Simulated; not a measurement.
# RbSr3: the cost of one run

Computed with an electronic-structure code (DFT PBE, scalar-relativistic, plane waves, PAW, unless a step's input says otherwise).

## 1. The structure to begin with

The structure is tetragonal, space group I4/mmm (No. 139). Conventional cell: a = 6.181 Å, b = 6.181 Å, c = 12.752 Å, α = 90.00°, β = 90.00°, γ = 90.00°. Around Rb (site symmetry 4/mmm) lie 12 Sr at 4.37 to 4.44 Å. Sr (site symmetry -4m2) has 8 Sr at 4.37 to 4.44 Å and 4 Rb at 4.44 Å as nearest neighbours. Sr (site symmetry 4/mmm) is surrounded by 4 Rb at 4.37 Å and 8 Sr at 4.44 Å.

Coordinates:

```cif
data_structure
_symmetry_space_group_name_H-M 'I4/mmm'
_symmetry_Int_Tables_number 139
_cell_length_a 6.1813
_cell_length_b 6.1813
_cell_length_c 12.7520
_cell_angle_alpha 90.000
_cell_angle_beta 90.000
_cell_angle_gamma 90.000
_cell_volume 487.23
loop_
_atom_site_label
_atom_site_type_symbol
_atom_site_symmetry_multiplicity
_atom_site_Wyckoff_symbol
_atom_site_fract_x
_atom_site_fract_y
_atom_site_fract_z
_atom_site_occupancy
Rb1 Rb 2 a 0.00000 0.00000 0.00000 1
Sr1 Sr 4 d 0.00000 0.50000 0.25000 1
Sr2 Sr 2 b 0.50000 0.50000 0.00000 1
```

The structure comes from the Materials Project (structure only).

## 2. Functional and cell changed: PBEsol

Against the listed cell: strain xx, yy, zz, yz, xz, xy = +3.1, +3.1, +1.6, +0.0, +0.0, +0.0 %.

The input, input.yaml:

```yaml
crystal:
  lattice:
    - [-3.1871081553, 3.1871081553, 6.4793600411]
    - [3.1871081553, -3.1871081553, 6.4793600411]
    - [3.1871081553, 3.1871081553, -6.4793600411]
  atoms:
    - { symbol: Rb, position: [0.0, 0.0, 0.0] }
    - { symbol: Sr, position: [0.75, 0.25, 0.5] }
    - { symbol: Sr, position: [0.25, 0.75, 0.5] }
    - { symbol: Sr, position: [0.5, 0.5, 0.0] }
basis:
  ecutwfc: 420
kpoints:
  mp_grid: { grid: [10, 10, 10] }
hamiltonian:
  xc: pbesol
scf:
  occupations: { method: gaussian, width: 0.1 }
output:
  forces: true
  stress: true
  eigenvalues: true
```

On the command line:

```sh
$ dft run input.yaml --threads 1 --pin off --max-ram 1331MiB --backend cpu --events-out ev --progress --plain --runs-dir out
```

Q: Estimate wall time and peak memory on 1 thread of an x86-64 CPU, shared host.

About 17 s, with a peak of 0.81 GiB.
